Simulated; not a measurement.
# Zn3Ge: a trial structure relaxed, part 2 of 2

Aim: relax a trial structure of Zn3Ge and see where it ends.

DFT PBE, scalar-relativistic, plane waves, PAW. The steps go on from the part before.

## Step 4: Relaxation on the finer mesh

The end of the coarse run is made exact in the group found at a tolerance of 0.06 Å and reduced to its primitive cell.

Input file input.yaml:

```yaml
crystal:
  lattice:
    - [3.8644309664, 0.0, 0.0]
    - [0.0, 3.8644309664, 0.0]
    - [0.0, 0.0, 5.056032478]
  atoms:
    - { symbol: Zn, position: [0.0, 0.0, 0.0] }
    - { symbol: Zn, position: [0.5, 0.5, 0.0] }
    - { symbol: Zn, position: [0.5, 0.5, 0.5] }
    - { symbol: Ge, position: [0.0, 0.0, 0.5] }
basis:
  ecutwfc: 420
kpoints:
  mp_grid: { grid: [12, 12, 10] }
hamiltonian:
  xc: pbe
scf:
  occupations: { method: gaussian, width: 0.1 }
output:
  forces: true
  stress: true
  eigenvalues: true
relax:
  adjacent_minimum: "off"
  f_tol: 0.01
  max_steps: 80
  cell: { stress_tol: 0.05 }
```

Run with:

```console
> dft run input.yaml --threads 1 --pin off --max-ram 2560MiB --backend cpu --events-out ev --progress --plain --runs-dir out
```

Output:

```text
Warning: RAYON_NUM_THREADS=1 ignored (pool sized by the plan → 1); use --threads N
Engine: dft, aarch64-unknown-linux-gnu
Pseudopotentials: kind: paw
Pseudopotential: Zn, paw, valence charge 12, recommended cutoff 420 eV (normal), Zn.paw
Pseudopotential: Ge, paw, valence charge 14, recommended cutoff 420 eV (normal), Ge.paw
Functional definition: PBE
  parameter kappa = 0.804
  parameter beta = 0.06672455060314922
  exchange = pbe_x(kappa = kappa, mu = beta*pi^2/3)
  correlation = pbe_c(beta = beta)
Crystal: 4 atoms, lattice volume = 75.506 Å³
Basis set: ecut = 420 eV, 1513 PW (Γ), exchange–correlation on 54×54×72 points (8 copies of the dense FFT grid, shifted against one another)
Bands: 30, of which v1, the nominal top of the filled ones, is band 25 counted from 1 (24 counted from 0)
Symmetry: 16 space group operations
Space group: P4/mmm (ITA 123), of the structure as read, at distance tolerance 4.2e-5 Å
k-points: 168 of 1440
Non-local potential: Zn, projectors of the file, l = 0: 2, l = 1: 2, l = 2: 3, l = 3: 1
Non-local potential: Ge, projectors of the file, l = 0: 2, l = 1: 2, l = 2: 3, l = 3: 1
PAW form: soft (Blöchl's): semilocal exchange-correlation on the pseudo side does not see the compensation charge
PAW one-centre angular grid: Zn, 590 points (default); XC on 64 Gauss nodes
PAW one-centre angular grid: Ge, 590 points (default); XC on 64 Gauss nodes
Initial density: superposition of atomic densities (neutral atoms: chi_scale 0, normalization atom), corrected by the library's trained network
Initial wavefunctions: pseudopotential atomic-orbital guess
Functional: x = pbe(κ = 0.804, μ = 0.2195149727645171), c = pbe(β = 0.06672455060314922)
SCF iter   1: F=—  HF=-14251.052374 eV  |F-HF|=—  |Δ(HF+E_count)|=         —  Δρ=1.91e-3  dr2=3.39e-3  ethr=1.77e-3  ⟨swp⟩=5.7  Hψ=22291  notcnv=0
preconditioner: auto → Kerker (q_TF=auto, 2.547 Å⁻¹)  [metal: Δε(μ)=0.008 eV  Ē_g=13.169 eV  σ=0.100 eV  W_gap=0.04  n_scr=20 (ndim 8)  ℏωp=30.2 eV  f_vac=0.000  D(μ)=1.38/eV (n_scr^D=6)]
SCF iter   2: F=—  HF=-14251.051744 eV  |F-HF|=—  |Δ(HF+E_count)|=   6.30e-4  Δρ=8.19e-4  dr2=9.66e-4  ethr=6.78e-6  ⟨swp⟩=2.7  Hψ=10199  notcnv=0
SCF iter   3: F=—  HF=-14251.051643 eV  |F-HF|=—  |Δ(HF+E_count)|=   1.01e-4  Δρ=5.83e-4  dr2=3.67e-4  ethr=1.93e-6  ⟨swp⟩=2.0  Hψ=8392  notcnv=0
SCF iter   4: F=—  HF=-14251.051586 eV  |F-HF|=—  |Δ(HF+E_count)|=   5.68e-5  Δρ=2.14e-4  dr2=4.01e-5  ethr=7.34e-7  ⟨swp⟩=2.0  Hψ=8120  notcnv=0
SCF iter   5: F=—  HF=-14251.051620 eV  |F-HF|=—  |Δ(HF+E_count)|=   3.33e-5  Δρ=8.88e-5  dr2=8.10e-6  ethr=8.01e-8  ⟨swp⟩=2.0  Hψ=9110  notcnv=0
SCF iter   6: F=—  HF=-14251.051618 eV  |F-HF|=—  |Δ(HF+E_count)|=   1.63e-6  Δρ=5.31e-5  dr2=2.03e-6  ethr=1.62e-8  ⟨swp⟩=2.0  Hψ=8116  notcnv=0
SCF iter   7: F=—  HF=-14251.051617 eV  |F-HF|=—  |Δ(HF+E_count)|=   9.73e-7  Δρ=1.77e-5  dr2=1.63e-7  ethr=4.07e-9  ⟨swp⟩=2.0  Hψ=9126  notcnv=0
SCF iter   8: F=—  HF=-14251.051617 eV  |F-HF|=—  |Δ(HF+E_count)|=   6.89e-8  Δρ=2.18e-5  dr2=1.97e-7  ethr=2.00e-10  ⟨swp⟩=7.1  Hψ=23435  notcnv=0
SCF iter   9: F=-14251.051617 eV  HF=-14251.051617 eV  |F-HF|=6.42e-10  |Δ(HF+E_count)|=   1.31e-7  Δρ=1.98e-6  dr2=2.50e-9  ethr=2.00e-10  ⟨swp⟩=3.1  Hψ=21344  notcnv=0
SCF 1 converged in 9 iterations: F = -14251.051617 eV  dr2 = 2.50e-9
relax step   1: F+E_penalty+E_count = -14251.05161684 eV  Δ(F+E_penalty+E_count) = +0.000e0 eV  max|allowed force component| = 2.561e-29 eV/Å  Δτ_max = 0.0000 Å  P = -0.115 GPa  Ω = 75.506 Å³  (9 SCF iters, dr2 threshold 1.00e-7 eV, accepted)
Crystal: 4 atoms, lattice volume = 74.381 Å³
Basis set: ecut = 420 eV, 1489 PW (Γ), exchange–correlation on 54×54×72 points (8 copies of the dense FFT grid, shifted against one another)
Initial density: handed on by an earlier stage of this run
Initial wavefunctions: those handed on with the density
iter 1 solved again at ethr=4.17e-6 eV; its pass at ethr=3.10e-3 eV (dr2=2.09e-3 eV) is discarded
SCF iter   1: F=—  HF=-14251.089056 eV  |F-HF|=—  |Δ(HF+E_count)|=         —  Δρ=1.49e-3  dr2=2.20e-3  ethr=4.17e-6  ⟨swp⟩=2.4  Hψ=27692  notcnv=0
preconditioner: auto → Kerker (q_TF=auto, 2.554 Å⁻¹)  [metal: Δε(μ)=0.019 eV  Ē_g=13.187 eV  σ=0.100 eV  W_gap=0.11  n_scr=20 (ndim 8)  ℏωp=30.4 eV  f_vac=0.000  D(μ)=1.47/eV (n_scr^D=6)]
SCF iter   2: F=—  HF=-14251.088700 eV  |F-HF|=—  |Δ(HF+E_count)|=   3.56e-4  Δρ=9.12e-4  dr2=9.22e-4  ethr=4.17e-6  ⟨swp⟩=2.3  Hψ=7346  notcnv=0
SCF iter   3: F=—  HF=-14251.088606 eV  |F-HF|=—  |Δ(HF+E_count)|=   9.41e-5  Δρ=7.89e-4  dr2=3.83e-4  ethr=1.84e-6  ⟨swp⟩=2.0  Hψ=7917  notcnv=0
SCF iter   4: F=—  HF=-14251.088436 eV  |F-HF|=—  |Δ(HF+E_count)|=   1.70e-4  Δρ=1.38e-4  dr2=1.01e-5  ethr=7.67e-7  ⟨swp⟩=2.0  Hψ=8304  notcnv=0
SCF iter   5: F=—  HF=-14251.088439 eV  |F-HF|=—  |Δ(HF+E_count)|=   3.07e-6  Δρ=5.57e-5  dr2=1.70e-6  ethr=2.02e-8  ⟨swp⟩=2.0  Hψ=9123  notcnv=0
SCF iter   6: F=-14251.088438 eV  HF=-14251.088438 eV  |F-HF|=9.13e-8  |Δ(HF+E_count)|=   1.13e-6  Δρ=2.22e-5  dr2=2.73e-7  ethr=8.00e-10  ⟨swp⟩=6.9  Hψ=26401  notcnv=0
SCF 2 converged in 6 iterations: F = -14251.088438 eV  dr2 = 2.73e-7
relax step   2: F+E_penalty+E_count = -14251.08843816 eV  Δ(F+E_penalty+E_count) = -3.682e-2 eV  max|allowed force component| = 1.257e-28 eV/Å  Δτ_max = 0.0000 Å  P = +0.304 GPa  Ω = 74.381 Å³  energy of the carried Pulay correction = +4.308e-4 eV  (6 SCF iters, dr2 threshold 4.00e-7 eV, accepted)
Crystal: 4 atoms, lattice volume = 74.659 Å³
Basis set: ecut = 420 eV, 1465 PW (Γ), exchange–correlation on 54×54×72 points (8 copies of the dense FFT grid, shifted against one another)
iter 1 solved again at ethr=1.35e-5 eV; its pass at ethr=3.10e-3 eV (dr2=6.73e-3 eV) is discarded
SCF iter   1: F=—  HF=-14251.111138 eV  |F-HF|=—  |Δ(HF+E_count)|=         —  Δρ=2.29e-3  dr2=7.03e-3  ethr=1.35e-5  ⟨swp⟩=1.8  Hψ=29255  notcnv=0
preconditioner: auto → Kerker (q_TF=auto, 2.552 Å⁻¹)  [metal: Δε(μ)=0.010 eV  Ē_g=13.175 eV  σ=0.100 eV  W_gap=0.06  n_scr=20 (ndim 8)  ℏωp=30.4 eV  f_vac=0.000  D(μ)=2.03/eV (n_scr^D=14)]
SCF iter   2: F=—  HF=-14251.110096 eV  |F-HF|=—  |Δ(HF+E_count)|=   1.04e-3  Δρ=1.54e-3  dr2=3.25e-3  ethr=1.35e-5  ⟨swp⟩=1.0  Hψ=5040  notcnv=0
SCF iter   3: F=—  HF=-14251.109496 eV  |F-HF|=—  |Δ(HF+E_count)|=   6.00e-4  Δρ=9.20e-4  dr2=4.68e-4  ethr=6.49e-6  ⟨swp⟩=2.0  Hψ=8081  notcnv=0
SCF iter   4: F=—  HF=-14251.109200 eV  |F-HF|=—  |Δ(HF+E_count)|=   2.96e-4  Δρ=2.57e-4  dr2=3.66e-5  ethr=9.37e-7  ⟨swp⟩=2.0  Hψ=8362  notcnv=0
SCF iter   5: F=—  HF=-14251.109228 eV  |F-HF|=—  |Δ(HF+E_count)|=   2.83e-5  Δρ=8.70e-5  dr2=6.11e-6  ethr=7.33e-8  ⟨swp⟩=2.0  Hψ=8335  notcnv=0
SCF iter   6: F=—  HF=-14251.109227 eV  |F-HF|=—  |Δ(HF+E_count)|=   7.14e-7  Δρ=5.80e-5  dr2=1.61e-6  ethr=1.22e-8  ⟨swp⟩=2.0  Hψ=9108  notcnv=0
SCF iter   7: F=-14251.109227 eV  HF=-14251.109227 eV  |F-HF|=1.00e-7  |Δ(HF+E_count)|=   4.34e-7  Δρ=2.35e-5  dr2=2.99e-7  ethr=8.00e-10  ⟨swp⟩=4.0  Hψ=23975  notcnv=0
the search or the solves at the SCF's close seem to have found levels that the self-consistency loop had missed (the run counts 1). By its estimate they hold under 1e-12 electrons; where the run keeps them, the occupations were computed again with them
SCF 3 converged in 7 iterations: F = -14251.109227 eV  dr2 = 2.99e-7
relax step   3: F+E_penalty+E_count = -14251.10922675 eV  Δ(F+E_penalty+E_count) = -2.079e-2 eV  max|allowed force component| = 7.691e-29 eV/Å  Δτ_max = 0.0000 Å  P = -0.230 GPa  Ω = 74.659 Å³  energy of the carried Pulay correction = +3.038e-4 eV  (7 SCF iters, dr2 threshold 4.00e-7 eV, accepted)
Crystal: 4 atoms, lattice volume = 74.013 Å³
iter 1 solved again at ethr=4.22e-7 eV; its pass at ethr=3.10e-3 eV (dr2=2.11e-4 eV) is discarded
SCF iter   1: F=—  HF=-14251.109739 eV  |F-HF|=—  |Δ(HF+E_count)|=         —  Δρ=6.37e-4  dr2=2.46e-4  ethr=4.22e-7  ⟨swp⟩=3.1  Hψ=27976  notcnv=0
preconditioner: auto → Kerker (q_TF=auto, 2.556 Å⁻¹)  [metal: Δε(μ)=0.008 eV  Ē_g=13.196 eV  σ=0.100 eV  W_gap=0.04  n_scr=20 (ndim 8)  ℏωp=30.5 eV  f_vac=0.000  D(μ)=2.11/eV (n_scr^D=14)]
SCF iter   2: F=—  HF=-14251.109689 eV  |F-HF|=—  |Δ(HF+E_count)|=   5.07e-5  Δρ=2.08e-4  dr2=4.50e-5  ethr=4.22e-7  ⟨swp⟩=2.0  Hψ=7756  notcnv=0
SCF iter   3: F=—  HF=-14251.109697 eV  |F-HF|=—  |Δ(HF+E_count)|=   8.25e-6  Δρ=1.82e-4  dr2=3.17e-5  ethr=9.00e-8  ⟨swp⟩=2.0  Hψ=7659  notcnv=0
SCF iter   4: F=—  HF=-14251.109689 eV  |F-HF|=—  |Δ(HF+E_count)|=   8.41e-6  Δρ=5.69e-5  dr2=1.92e-6  ethr=6.35e-8  ⟨swp⟩=2.2  Hψ=8071  notcnv=0
SCF iter   5: F=—  HF=-14251.109689 eV  |F-HF|=—  |Δ(HF+E_count)|=   3.10e-7  Δρ=1.94e-5  dr2=2.45e-7  ethr=3.85e-9  ⟨swp⟩=2.0  Hψ=9050  notcnv=0
SCF iter   6: F=-14251.109689 eV  HF=-14251.109689 eV  |F-HF|=1.86e-8  |Δ(HF+E_count)|=   1.69e-7  Δρ=8.20e-6  dr2=4.20e-8  ethr=4.52e-10  ⟨swp⟩=6.1  Hψ=25537  notcnv=0
SCF 4 converged in 6 iterations: F = -14251.109689 eV  dr2 = 4.20e-8
relax step   4: F+E_penalty+E_count = -14251.10968865 eV  Δ(F+E_penalty+E_count) = -4.619e-4 eV  max|allowed force component| = 2.564e-30 eV/Å  Δτ_max = 0.0000 Å  P = +0.213 GPa  Ω = 74.013 Å³  energy of the carried Pulay correction = +5.577e-4 eV  (6 SCF iters, dr2 threshold 2.26e-7 eV, accepted)
Crystal: 4 atoms, lattice volume = 74.288 Å³
iter 1 solved again at ethr=7.68e-8 eV; its pass at ethr=3.10e-3 eV (dr2=3.84e-5 eV) is discarded
SCF iter   1: F=—  HF=-14251.109763 eV  |F-HF|=—  |Δ(HF+E_count)|=         —  Δρ=2.58e-4  dr2=3.60e-5  ethr=7.68e-8  ⟨swp⟩=3.5  Hψ=27478  notcnv=0
preconditioner: auto → Kerker (q_TF=auto, 2.554 Å⁻¹)  [metal: Δε(μ)=0.012 eV  Ē_g=13.193 eV  σ=0.100 eV  W_gap=0.07  n_scr=20 (ndim 8)  ℏωp=30.5 eV  f_vac=0.000  D(μ)=2.11/eV (n_scr^D=14)]
SCF iter   2: F=—  HF=-14251.109779 eV  |F-HF|=—  |Δ(HF+E_count)|=   1.62e-5  Δρ=5.74e-5  dr2=2.60e-6  ethr=7.19e-8  ⟨swp⟩=2.0  Hψ=7676  notcnv=0
SCF iter   3: F=—  HF=-14251.109777 eV  |F-HF|=—  |Δ(HF+E_count)|=   2.02e-6  Δρ=6.02e-5  dr2=2.87e-6  ethr=5.21e-9  ⟨swp⟩=2.0  Hψ=8185  notcnv=0
SCF iter   4: F=-14251.109776 eV  HF=-14251.109776 eV  |F-HF|=6.01e-8  |Δ(HF+E_count)|=   8.87e-7  Δρ=1.65e-5  dr2=9.88e-8  ethr=3.06e-10  ⟨swp⟩=3.7  Hψ=24207  notcnv=0
SCF 5 converged in 4 iterations: F = -14251.109776 eV  dr2 = 9.88e-8
relax step   5: F+E_penalty+E_count = -14251.10977620 eV  Δ(F+E_penalty+E_count) = -8.755e-5 eV  max|allowed force component| = 2.367e-30 eV/Å  Δτ_max = 0.0000 Å  P = +0.018 GPa  Ω = 74.288 Å³  energy of the carried Pulay correction = +4.485e-4 eV  (4 SCF iters, dr2 threshold 1.53e-7 eV, accepted)
Initial wavefunctions: pseudopotential atomic-orbital guess (no wavefunctions were taken with the density)
iter 1 solved again at ethr=7.07e-8 eV; its pass at ethr=3.10e-3 eV (dr2=3.54e-5 eV) is discarded
SCF iter   1: F=—  HF=-14251.107784 eV  |F-HF|=—  |Δ(HF+E_count)|=         —  Δρ=6.23e-4  dr2=6.81e-6  ethr=7.07e-8  ⟨swp⟩=2.5  Hψ=33417  notcnv=0
preconditioner: auto → Kerker (q_TF=auto, 2.554 Å⁻¹)  [metal: Δε(μ)=0.011 eV  Ē_g=13.190 eV  σ=0.100 eV  W_gap=0.06  n_scr=20 (ndim 8)  ℏωp=30.5 eV  f_vac=0.000  D(μ)=2.11/eV (n_scr^D=14)]
SCF iter   2: F=—  HF=-14251.108913 eV  |F-HF|=—  |Δ(HF+E_count)|=   1.13e-3  Δρ=3.22e-4  dr2=2.96e-6  ethr=1.36e-8  ⟨swp⟩=2.3  Hψ=8659  notcnv=0
SCF iter   3: F=—  HF=-14251.109249 eV  |F-HF|=—  |Δ(HF+E_count)|=   3.35e-4  Δρ=6.54e-5  dr2=3.04e-7  ethr=5.92e-9  ⟨swp⟩=2.0  Hψ=7884  notcnv=0
SCF iter   4: F=—  HF=-14251.109261 eV  |F-HF|=—  |Δ(HF+E_count)|=   1.19e-5  Δρ=8.14e-6  dr2=1.12e-8  ethr=6.09e-10  ⟨swp⟩=2.0  Hψ=8362  notcnv=0
SCF iter   5: F=—  HF=-14251.109261 eV  |F-HF|=—  |Δ(HF+E_count)|=   1.70e-7  Δρ=1.71e-6  dr2=9.15e-10  ethr=2.23e-11  ⟨swp⟩=2.0  Hψ=8692  notcnv=0
SCF iter   6: F=—  HF=-14251.109261 eV  |F-HF|=—  |Δ(HF+E_count)|=   7.25e-9  Δρ=1.90e-6  dr2=3.29e-10  ethr=1.83e-12  ⟨swp⟩=2.0  Hψ=9199  notcnv=0
SCF iter   7: F=—  HF=-14251.109261 eV  |F-HF|=—  |Δ(HF+E_count)|=   1.01e-8  Δρ=7.50e-7  dr2=2.06e-10  ethr=1.00e-12  ⟨swp⟩=2.0  Hψ=8231  notcnv=0
SCF iter   8: F=-14251.109261 eV  HF=-14251.109261 eV  |F-HF|=1.09e-11  |Δ(HF+E_count)|=  5.46e-12  Δρ=1.36e-7  dr2=1.26e-11  ethr=1.00e-12  ⟨swp⟩=3.7  Hψ=22878  notcnv=0
SCF 6 converged in 8 iterations: F = -14251.109261 eV  dr2 = 1.26e-11
relax step   6: F+E_penalty+E_count = -14251.10926075 eV  Δ(F+E_penalty+E_count) = +5.154e-4 eV  max|allowed force component| = 5.522e-30 eV/Å  Δτ_max = 0.0000 Å  P = +0.009 GPa  Ω = 74.288 Å³  stress off target by 3.35e-2 GPa  SCF on the basis re-selected at this cell (its energy is not comparable with the rows above)  (8 SCF iters)
basis re-selected at this cell: Δ(F+E_penalty+E_count) = +5.154e-4 eV, ΔP = -0.009 GPa vs the last step (what re-selecting the basis moved, of the pressure what is left beyond the Pulay correction that the steps carried, after the strain that the cell walked since its last selection, with what the two solves' SCF thresholds leave and, on support functions, any second-order correction that the steps lacked; it is no measure of the basis error at this ecutwfc). This SCF's stress stands 3.35e-2 GPa from its target on what of the cell is left free (relax.cell.stress_tol is 5.00e-2 GPa) and its largest allowed force component is 5.52e-30 eV/Å (relax.f_tol is 1.00e-2 eV/Å): within both
SCF converged after 8 iterations
Free energy (F): -14251.109261 eV
Harris-Foulkes:  -14251.109261 eV  (|F-HF|=1.09e-11)
Internal energy: -14251.098714 eV  (E = F + TS)
E sigma→0 (E₀):  -14251.103987 eV
Entropy (-TS):   -0.010547 eV (-2.637 meV/atom)
Fermi energy:    8.851571 eV
--- Per-component energies (eV) ---
  E_band       = -59.660120
  E_kinetic    = 501.372261
  E_local      = -7273.970176  (includes V_loc(G=0)·N_el)
  E_nonlocal   = 2247.785791
  E_hartree    = 3083.835146
  E_xc         = -486.949461
  E_vxc        = -219.765645  (∫ρ·V_xc dr)
  E_paw        = -7491.216858  (= ΣΔE_a)
  E_vpaw       = -1482.751626  (= ΣTr[D̂ρ^β])
  E_aug_tail   = -0.000923  (compensation charges beyond the density's cutoff)
  E_ewald      = -4831.954494
  E_smearing   = -0.010547  (= −TS)
  E_closure    = -0.000000  (closes the sum)
  Σ components = -14251.109261   (vs F -14251.109261, Δ=0.00e0)
--- Forces (eV/Å), atoms counted from 1 ---
  atom   1  Zn     0.00000000     0.00000000     0.00000000
  atom   2  Zn    -0.00000000    -0.00000000     0.00000000
  atom   3  Zn    -0.00000000     0.00000000     0.00000000
  atom   4  Ge    -0.00000000     0.00000000     0.00000000
  max |Σ_I F_I| component: 1.58e-29 eV/Å
--- Stress (GPa, compression-positive) ---
       -0.003828       0.000000       0.000000
        0.000000      -0.003828       0.000000
        0.000000       0.000000       0.033509
  P = ⅓ Tr σ = 0.0086 GPa (0.086 kbar)
--- Band table (eV; the first three rows and the last of 168) ---
  k-point 0: bands = ["-15.6349", "-15.6323", "-15.6241", "-15.6101", "-15.6101", "-1.7937", "1.0691", "1.0845", "1.1067", "1.1702", "1.4056", "1.4056", "1.6349", "1.6908", "1.8108", "1.8108", "2.0362", "2.0362", "2.0388", "2.1317", "2.3833", "4.5925", "5.1649", "8.6288", "8.6288", "9.2020", "12.6951", "13.0916", "13.0916", "14.0485"]
  k-point 1: bands = ["-15.6348", "-15.6323", "-15.6241", "-15.6101", "-15.6101", "-1.7544", "1.0643", "1.0849", "1.1296", "1.1716", "1.4144", "1.4144", "1.6336", "1.6904", "1.8063", "1.8063", "2.0133", "2.0277", "2.0277", "2.1317", "2.3833", "3.8437", "6.0281", "8.6779", "8.6779", "9.2310", "12.4793", "12.9305", "12.9305", "14.0869"]
  k-point 2: bands = ["-15.6344", "-15.6323", "-15.6241", "-15.6101", "-15.6101", "-1.6430", "1.0470", "1.0858", "1.1753", "1.1959", "1.4394", "1.4394", "1.6301", "1.6895", "1.7923", "1.7923", "1.9381", "2.0059", "2.0059", "2.1316", "2.3833", "3.0133", "7.1933", "8.8174", "8.8174", "9.3298", "12.0301", "12.5345", "12.5345", "14.2002"]
  k-point 167: bands = ["-15.6398", "-15.6268", "-15.6128", "-15.6128", "-15.6073", "0.2783", "1.2351", "1.2555", "1.3543", "1.3543", "1.6268", "1.6554", "1.6554", "1.6801", "1.8078", "1.8081", "1.8256", "1.8507", "1.9949", "1.9949", "3.0691", "5.9827", "5.9827", "6.0176", "6.0764", "6.8031", "7.5433", "7.5433", "14.6894", "15.5983"]
--- Relaxed structure (5 steps of the walk, 5 accepted, 1 SCFs on fresh bases) ---
  F+E_penalty+E_count = -14251.10926075 eV   max|allowed force component| = 5.522e-30 eV/Å   (the final SCF, on the basis selected at the relaxed cell)
  cell:  # Å, volume = 74.2880 Å³
    - [3.7576169056493054, -1.7608906406632402e-34, 0.0]
    - [0.0, 3.7576169056493054, 0.0]
    - [0.0, 0.0, 5.261307096750292]
  atoms:
    - { symbol: Zn, position: [2.526909331814971e-34, 5.840314326228747e-36, 0.0] }
    - { symbol: Zn, position: [0.5, 0.5, 0.0] }
    - { symbol: Zn, position: [0.5, 0.5, 0.5] }
    - { symbol: Ge, position: [-5.567766324338072e-35, 1.829965155551674e-35, 0.5] }
```

Run time: 2.4 min. Hardware: 1 thread of Arm Neoverse V1, shared host; peak memory 0.56 GiB.

Relaxation path:

```csv
step,E - E(step 1) (eV/cell),largest force component (eV/Å),pressure (GPa),volume (Å³)
1,0.0000,0.0000,-0.12,75.51
2,-0.0368,0.0000,0.30,74.38
3,-0.0576,0.0000,-0.23,74.66
4,-0.0581,0.0000,0.21,74.01
5,-0.0582,0.0000,0.02,74.29
6,-0.0576,0.0000,0.01,74.29
```

Step 1 is the start. Step 6 repeats the geometry before it on a plane-wave basis chosen anew for that cell, so its energy need not be comparable with the rows above.

|  | before | after | change |
| --- | --- | --- | --- |
| a (Å) | 3.864 | 3.758 | -2.8 % |
| b (Å) | 3.864 | 3.758 | -2.8 % |
| c (Å) | 5.056 | 5.261 | +4.1 % |
| volume (Å³/atom) | 18.88 | 18.57 | -1.6 % |
| shortest distance (Å) | 2.528 | 2.631 | +4.1 % |
| space group (0.01 Å) | P4/mmm | P4/mmm | same |

Forces and stress were held to the start's 16 operations: a distortion of lower symmetry was not tested.

## Step 5: Changed: eigensolver.kind davidson, mixing.algorithm msr1, mixing.beta 0.05

Input file input.yaml:

```yaml
crystal:
  lattice:
    - [3.7576169056, 0.0, 0.0]
    - [0.0, 3.7576169056, 0.0]
    - [0.0, 0.0, 5.2613070968]
  atoms:
    - { symbol: Zn, position: [0.0, 0.0, 0.0] }
    - { symbol: Zn, position: [0.5, 0.5, 0.0] }
    - { symbol: Zn, position: [0.5, 0.5, 0.5] }
    - { symbol: Ge, position: [0.0, 0.0, 0.5] }
basis:
  ecutwfc: 420
kpoints:
  mp_grid: { grid: [12, 12, 10] }
hamiltonian:
  xc: pbe
scf:
  occupations: { method: gaussian, width: 0.1 }
  eigensolver: { kind: davidson }
  mixing: { algorithm: msr1, beta: 0.05 }
output:
  forces: true
  eigenvalues: true
  stress: true
```

Run with:

```console
> dft run input.yaml --threads 1 --pin off --max-ram 2560MiB --backend cpu --events-out ev --progress --plain --runs-dir out
```

Output, cut to the lines that bear on the results:

```text
Warning: RAYON_NUM_THREADS=1 ignored (pool sized by the plan → 1); use --threads N
[...]
Pseudopotentials: kind: paw
Pseudopotential: Zn, paw, valence charge 12, recommended cutoff 420 eV (normal), Zn.paw
Pseudopotential: Ge, paw, valence charge 14, recommended cutoff 420 eV (normal), Ge.paw
Functional definition: PBE
[...]
Crystal: 4 atoms, lattice volume = 74.288 Å³
Basis set: ecut = 420 eV, 1465 PW (Γ), exchange–correlation on 54×54×72 points (8 copies of the dense FFT grid, shifted against one another)
Bands: 30, of which v1, the nominal top of the filled ones, is band 25 counted from 1 (24 counted from 0)
Symmetry: 16 space group operations
Space group: P4/mmm (ITA 123), of the structure as read, at distance tolerance 4.2e-5 Å
k-points: 168 of 1440
[...]
SCF iter   1: F=—  HF=-14251.109453 eV  |F-HF|=—  |Δ(HF+E_count)|=         —  Δρ=1.79e-3  dr2=4.16e-3  ethr=1.77e-3  ⟨swp⟩=9.3  Hψ=21977  notcnv=1
[...]
the search or the solves at the SCF's close seem to have found levels that the self-consistency loop had missed (the run counts 1). By its estimate they hold under 1e-12 electrons; where the run keeps them, the occupations were computed again with them
[...]
SCF converged after 9 iterations
Free energy (F): -14251.109261 eV
[...]
E sigma→0 (E₀):  -14251.103987 eV
Entropy (-TS):   -0.010547 eV (-2.637 meV/atom)
Fermi energy:    8.851575 eV
[...]
--- Forces (eV/Å), atoms counted from 1 ---
  atom   1  Zn     0.00000000     0.00000000     0.00000000
  atom   2  Zn     0.00000000     0.00000000     0.00000000
  atom   3  Zn     0.00000000     0.00000000     0.00000000
  atom   4  Ge     0.00000000     0.00000000     0.00000000
[...]
--- Stress (GPa, compression-positive) ---
       -0.003854       0.000000       0.000000
        0.000000      -0.003854       0.000000
        0.000000       0.000000       0.033475
  P = ⅓ Tr σ = 0.0086 GPa (0.086 kbar)
--- Band table (eV; the first three rows and the last of 168) ---
[...]
```

Wall time 31 s (1 thread of Arm Neoverse V1, shared host); peak memory 0.47 GiB.

| run | ending | energy change | pressure (GPa) | gap (eV) | force (eV/Å) | cycles | time |
| --- | --- | --- | --- | --- | --- | --- | --- |
| step 4 | converged | 0 | 0.0 | 0.00 | 0.00 | - | 2.4 min |
| variant | converged | 0.0 meV/atom | 0.0 | 0.00 | 0.00 | 9 | 31 s |

With the changed solver and mixing the energy agrees within 0.5 meV/atom.

## Step 6: Summary of results

What follows sums up all 2 parts. Changes of volume or cell count from the first structure of part 1.

| quantity | value |
| --- | --- |
| symmetry at the end (tolerance 0.05 Å) | space group P4/mmm (No. 123) |
| conventional cell | a = 3.758 Å, b = 3.758 Å, c = 5.261 Å, α = 90.00°, β = 90.00°, γ = 90.00° |
| volume | 18.57 Å³/atom |
| energy over the elements | +0.24 eV/atom |
| gap on the mesh | none (metal) |

In words: The space group P4/mmm (No. 123) is kept, and the volume per atom grows by 15.9 % from the first guess. The formation energy is positive, so the separate elements lie lower. No finished test with a distortion of lower symmetry is shown, so the end may be a saddle point.
